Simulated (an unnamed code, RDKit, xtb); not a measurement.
# C5H6O4: ranking a sample of isomers, part 2 of 2

A sample of isomers of C5H6O4 is drawn. Aim: find which of them has the lowest free energy at 298.15 K, then its properties. The sample is small against all isomers, and the most stable one of this formula need not be in it.

xtb, the unnamed code and PySCF; isolated molecules. Earlier steps stand in the parts before.

## Step 9: Energies at the top level

Single points at CCSD(T)/def2-SVP + MP2/def2-TZVPP - MP2/def2-SVP on the refined geometries decide the order.

c388a, CCSD(T)/def2-SVP:

Input file input.yaml:

```yaml
crystal:
  periodic: [false, false, false]
  atoms:
    - {symbol: C, position_ang: [-3.213430, 2.089418, -0.192067]}
    - {symbol: C, position_ang: [-1.937487, 2.023711, -0.608591]}
    - {symbol: C, position_ang: [0.115768, 2.440373, 0.473661]}
    - {symbol: C, position_ang: [1.218814, 1.727319, 1.205959]}
    - {symbol: C, position_ang: [-1.572091, 2.342616, -2.029928]}
    - {symbol: O, position_ang: [-0.933182, 1.567369, 0.230325]}
    - {symbol: O, position_ang: [0.099561, 3.595544, 0.118860]}
    - {symbol: O, position_ang: [-2.325630, 2.865045, -2.828652]}
    - {symbol: O, position_ang: [-0.314080, 1.940902, -2.335260]}
    - {symbol: H, position_ang: [-3.991057, 2.381870, -0.910029]}
    - {symbol: H, position_ang: [-3.479613, 1.845420, 0.845414]}
    - {symbol: H, position_ang: [1.935619, 2.464313, 1.606634]}
    - {symbol: H, position_ang: [1.740633, 1.057448, 0.492023]}
    - {symbol: H, position_ang: [0.811309, 1.091479, 2.014750]}
    - {symbol: H, position_ang: [-0.173700, 2.215960, -3.266755]}
basis:
  gaussian: {orbitals: def2-SVP}
correlation: {method: ccsd_t, frozen_orbitals: {H: 0, O: 1, C: 1}}
```

Launch:

```bash
$ dft run input.yaml --threads 4 --pin off --max-ram 7830MiB --events-out events.jsonl --progress --plain --runs-dir runs
```

Log (excerpt; [...] marks lines left out):

```text
Warning: RAYON_NUM_THREADS=4 ignored (pool sized by the plan → 4); use --threads N
Functional definition: HF
  name "HF"
[...]
1558 factors; integrals over basis functions are off by at most 1.4e-3 eV
[...]
mean field -13385.60750971 eV, -491.9120028914 hartree, gradient 1.5e-6 eV, S^2 0.000000; 0 other end points of the search recorded, 0 dependent functions left out; unrestricted orbitals would lower it
9 core orbitals not correlated: weight in the atoms' cores, before any rotation towards them, 1.000 or more for the frozen orbitals, at most 0.000 for the correlated occupied ones
reference -13385.60750971 eV, -491.9120028914 hartree; 25, 25 occupied and 122, 122 virtual orbitals, 1558 factors
second order -37.62380786 eV of doubles, -0.00000000 eV of singles
cycle   1  -37.48101532 eV  change    1.4e-1 eV  update   1.7e-1
[...]
cycle  10  -38.83648360 eV  change   -5.3e-5 eV  update   2.6e-5
perturbative correction -1.35396165 eV, -0.0497571728 hartree
Total energy: -13425.79795497 eV, -493.3889745123 hartree
```

It took 67 s on 4 threads of Arm Neoverse V1, shared host; peak memory 1.8 GiB.

## Step 10: c388a at MP2/def2-TZVPP

Edit input.yaml of step 9 so:

```diff
@@ -19,3 +19,6 @@
 basis:
-  gaussian: {orbitals: def2-SVP}
-correlation: {method: ccsd_t, frozen_orbitals: {H: 0, O: 1, C: 1}}
+  gaussian:
+    orbitals: def2-TZVPP
+correlation:
+  method: mp2
+  frozen_orbitals: {H: 0, O: 1, C: 1}
```

Launch:

```bash
$ dft run input.yaml --threads 4 --pin off --max-ram 7830MiB --events-out events.jsonl --progress --plain --runs-dir runs
```

Log:

```text
Warning: RAYON_NUM_THREADS=4 ignored (pool sized by the plan → 4); use --threads N
[... 2 set-up lines as earlier in the session ...]
  exchange = exact_x
  correlation = 0
2272 factors; integrals over basis functions are off by at most 1.1e-3 eV
mean field evaluation 1: about -13393.1370 eV, gradient 6.1e1 eV
mean field evaluation 2: about -13393.6552 eV, gradient 6.1e1 eV
mean field evaluation 4: about -13401.1936 eV, gradient 7.2e0 eV
mean field evaluation 8: about -13401.3760 eV, gradient 8.2e-1 eV
mean field evaluation 16: about -13401.3802 eV, gradient 2.1e-6 eV
mean field -13401.38022689 eV, -492.4916395565 hartree, gradient 2.1e-6 eV, S^2 0.000000; 0 other end points of the search recorded, 0 dependent functions left out; unrestricted orbitals would lower it
9 core orbitals not correlated: weight in the atoms' cores, before any rotation towards them, 1.000 or more for the frozen orbitals, at most 0.000 for the correlated occupied ones
reference -13401.38022689 eV, -492.4916395565 hartree; 25, 25 occupied and 329, 329 virtual orbitals, 2272 factors
second order -46.86272132 eV of doubles, -0.00000000 eV of singles
Total energy: -13448.24294821 eV, -494.2138128002 hartree
```

Wall time 13 s (4 threads of Arm Neoverse V1, shared host); peak memory 1.4 GiB.

## Step 11: c259a at CCSD(T)/def2-SVP

Input file input.yaml:

```yaml
crystal:
  periodic: [false, false, false]
  atoms:
    - {symbol: C, position_ang: [-2.317415, -2.274064, 1.730259]}
    - {symbol: C, position_ang: [-1.103068, -0.374848, 1.051328]}
    - {symbol: C, position_ang: [-0.289217, 0.195825, -0.056474]}
    - {symbol: C, position_ang: [0.233199, 1.436588, 0.046008]}
    - {symbol: C, position_ang: [1.055466, 2.090676, -1.001609]}
    - {symbol: O, position_ang: [-1.521672, -1.626121, 0.731375]}
    - {symbol: O, position_ang: [-1.367903, 0.182538, 2.102152]}
    - {symbol: O, position_ang: [1.521689, 3.212136, -0.896175]}
    - {symbol: O, position_ang: [1.241566, 1.312923, -2.101332]}
    - {symbol: H, position_ang: [-2.569477, -3.269952, 1.325279]}
    - {symbol: H, position_ang: [-3.239527, -1.693449, 1.936260]}
    - {symbol: H, position_ang: [-1.753934, -2.371534, 2.680398]}
    - {symbol: H, position_ang: [-0.129934, -0.422249, -0.952615]}
    - {symbol: H, position_ang: [0.058510, 2.034272, 0.954095]}
    - {symbol: H, position_ang: [1.792330, 1.852125, -2.708753]}
basis:
  gaussian:
    orbitals: def2-SVP
correlation:
  method: ccsd_t
  frozen_orbitals: {H: 0, O: 1, C: 1}
```

Launch:

```bash
$ dft run input.yaml --threads 4 --pin off --max-ram 7830MiB --events-out events.jsonl --progress --plain --runs-dir runs
```

Log (excerpt; [...] marks lines left out):

```text
Warning: RAYON_NUM_THREADS=4 ignored (pool sized by the plan → 4); use --threads N
[... 2 set-up lines as earlier in the session ...]
[...]
1558 factors; integrals over basis functions are off by at most 1.3e-3 eV
[...]
mean field -13385.63782003 eV, -491.9131167750 hartree, gradient 1.9e-6 eV, S^2 0.000000; 0 other end points of the search recorded, 0 dependent functions left out; unrestricted orbitals would lower it
9 core orbitals not correlated: weight in the atoms' cores, before any rotation towards them, 1.000 or more for the frozen orbitals, at most 0.000 for the correlated occupied ones
reference -13385.63782003 eV, -491.9131167750 hartree; 25, 25 occupied and 122, 122 virtual orbitals, 1558 factors
second order -37.56983166 eV of doubles, -0.00000000 eV of singles
cycle   1  -37.41047831 eV  change    1.6e-1 eV  update   1.7e-1
[...]
cycle  11  -38.77044815 eV  change    5.3e-5 eV  update   1.4e-5
perturbative correction -1.34892784 eV, -0.0495721839 hartree
Total energy: -13425.75719602 eV, -493.3874766488 hartree
```

It took 68 s on 4 threads of Arm Neoverse V1, shared host; peak memory 1.7 GiB.

For c388a, c259a, c415a, c896d the log finds that unrestricted Hartree-Fock orbitals lie lower, a sign to watch the closed-shell reference there.

## Step 12: The ranking

Energies in kcal/mol from c259a; G adds the thermal terms to the CCSD(T)/def2-SVP + MP2/def2-TZVPP - MP2/def2-SVP energy. The columns left of the relaxed level are at the tight-binding geometries.

```csv
label,SMILES,spin,GFN2-xTB,HF/STO-3G,r2SCAN-D4/def2-SVP,PBE-D3(BJ)/def2-SVP,HF/def2-SVP,MP2/def2-SVP,CCSD(T)/def2-SVP + MP2/def2-TZVPP - MP2/def2-SVP,G,share at equilibrium,T1
c259a,COC(=O)/C=C/C(=O)O,singlet,0.0,0.0,0.0,0.0,0.0,0.0,0.0,0.0,57.6 %,0.016
c388a,C=C(OC(C)=O)C(=O)O,singlet,-3.0,-1.5,-0.1,-0.2,0.7,-0.5,0.0,0.2,42.3 %,0.017
c415a,C=C(C(=O)O)C(=O)OC,singlet,1.7,3.3,4.2,4.0,3.0,3.4,3.5,3.7,0.1 %,0.018
c896d,O=COC/C=C\C(=O)O,singlet,3.3,9.0,5.9,4.7,5.6,5.3,4.3,5.1,< 0.1 %,0.017
c889a,C[C@@H]1COC(=O)C(=O)O1,singlet,-8.7,-35.4,1.8,0.8,9.5,3.9,5.2,9.1,< 0.1 %,0.016
```

Lowest found: c259a, `COC(=O)/C=C/C(=O)O`, a singlet. Bond lengths: C2–C3 1.488 Å, C3–C4 1.350 Å, C4–C5 1.484 Å, C1–O6 1.432 Å, C2–O6 1.358 Å, C2–O7 1.219 Å, C5–O8 1.219 Å, C5–O9 1.360 Å, C1–H10 1.104 Å, C1–H11 1.109 Å, C1–H12 1.109 Å, C3–H13 1.100 Å, C4–H14 1.101 Å, O9–H15 0.981 Å. Some angles: C2–C3–C4 120.5°, C3–C2–O6 110.3°, C3–C2–O7 125.8°, O6–C2–O7 123.9°, C3–C4–C5 124.5°, C4–C5–O8 123.8°, C4–C5–O9 113.2°, O8–C5–O9 122.9°, C1–O6–C2 115.1°, C2–C3–H13 118.0°.

```xyz
15

C    -2.3174   -2.2741    1.7303
C    -1.1031   -0.3748    1.0513
C    -0.2892    0.1958   -0.0565
C     0.2332    1.4366    0.0460
C     1.0555    2.0907   -1.0016
O    -1.5217   -1.6261    0.7314
O    -1.3679    0.1825    2.1022
O     1.5217    3.2121   -0.8962
O     1.2416    1.3129   -2.1013
H    -2.5695   -3.2700    1.3253
H    -3.2395   -1.6934    1.9363
H    -1.7539   -2.3715    2.6804
H    -0.1299   -0.4222   -0.9526
H     0.0585    2.0343    0.9541
H     1.7923    1.8521   -2.7088
```

## Step 13: Results

The summary covers parts 1 to 2.

```
                                 quantity                                                                     value
                   lowest structure found                                               COC(=O)/C=C/C(=O)O, singlet
                            next finalist                     C=C(OC(C)=O)C(=O)O, singlet, 0.2 kcal/mol higher in G
share at equilibrium, among the finalists                                                                    57.6 %
                                   funnel  38 starts, 36 minima at GFN2-xTB, 18 screening runs, 6 relaxed, 5 ranked
```

**Reading.** The lowest structure found is `COC(=O)/C=C/C(=O)O`. Its margin of 0.2 kcal/mol is inside the likely error of CCSD(T)/def2-SVP + MP2/def2-TZVPP - MP2/def2-SVP with harmonic terms (about 1.5 kcal/mol), so the order of the first two is not settled. HF/def2-SVP already puts its bonding pattern lowest among the structures in one piece; GFN2-xTB favours the singlet COCc1coc(=O)o1 (c146b, not a finalist); HF/STO-3G favours the singlet C[C@@H]1COC(=O)C(=O)O1; r2SCAN-D4/def2-SVP, PBE-D3(BJ)/def2-SVP and MP2/def2-SVP favour the singlet C=C(OC(C)=O)C(=O)O. 5 minima inside the window were never screened. Lowest found is not proven lowest: the search is finite, and each finalist counts with one conformer. Patterns outside the rules of the enumeration were met only by chance.
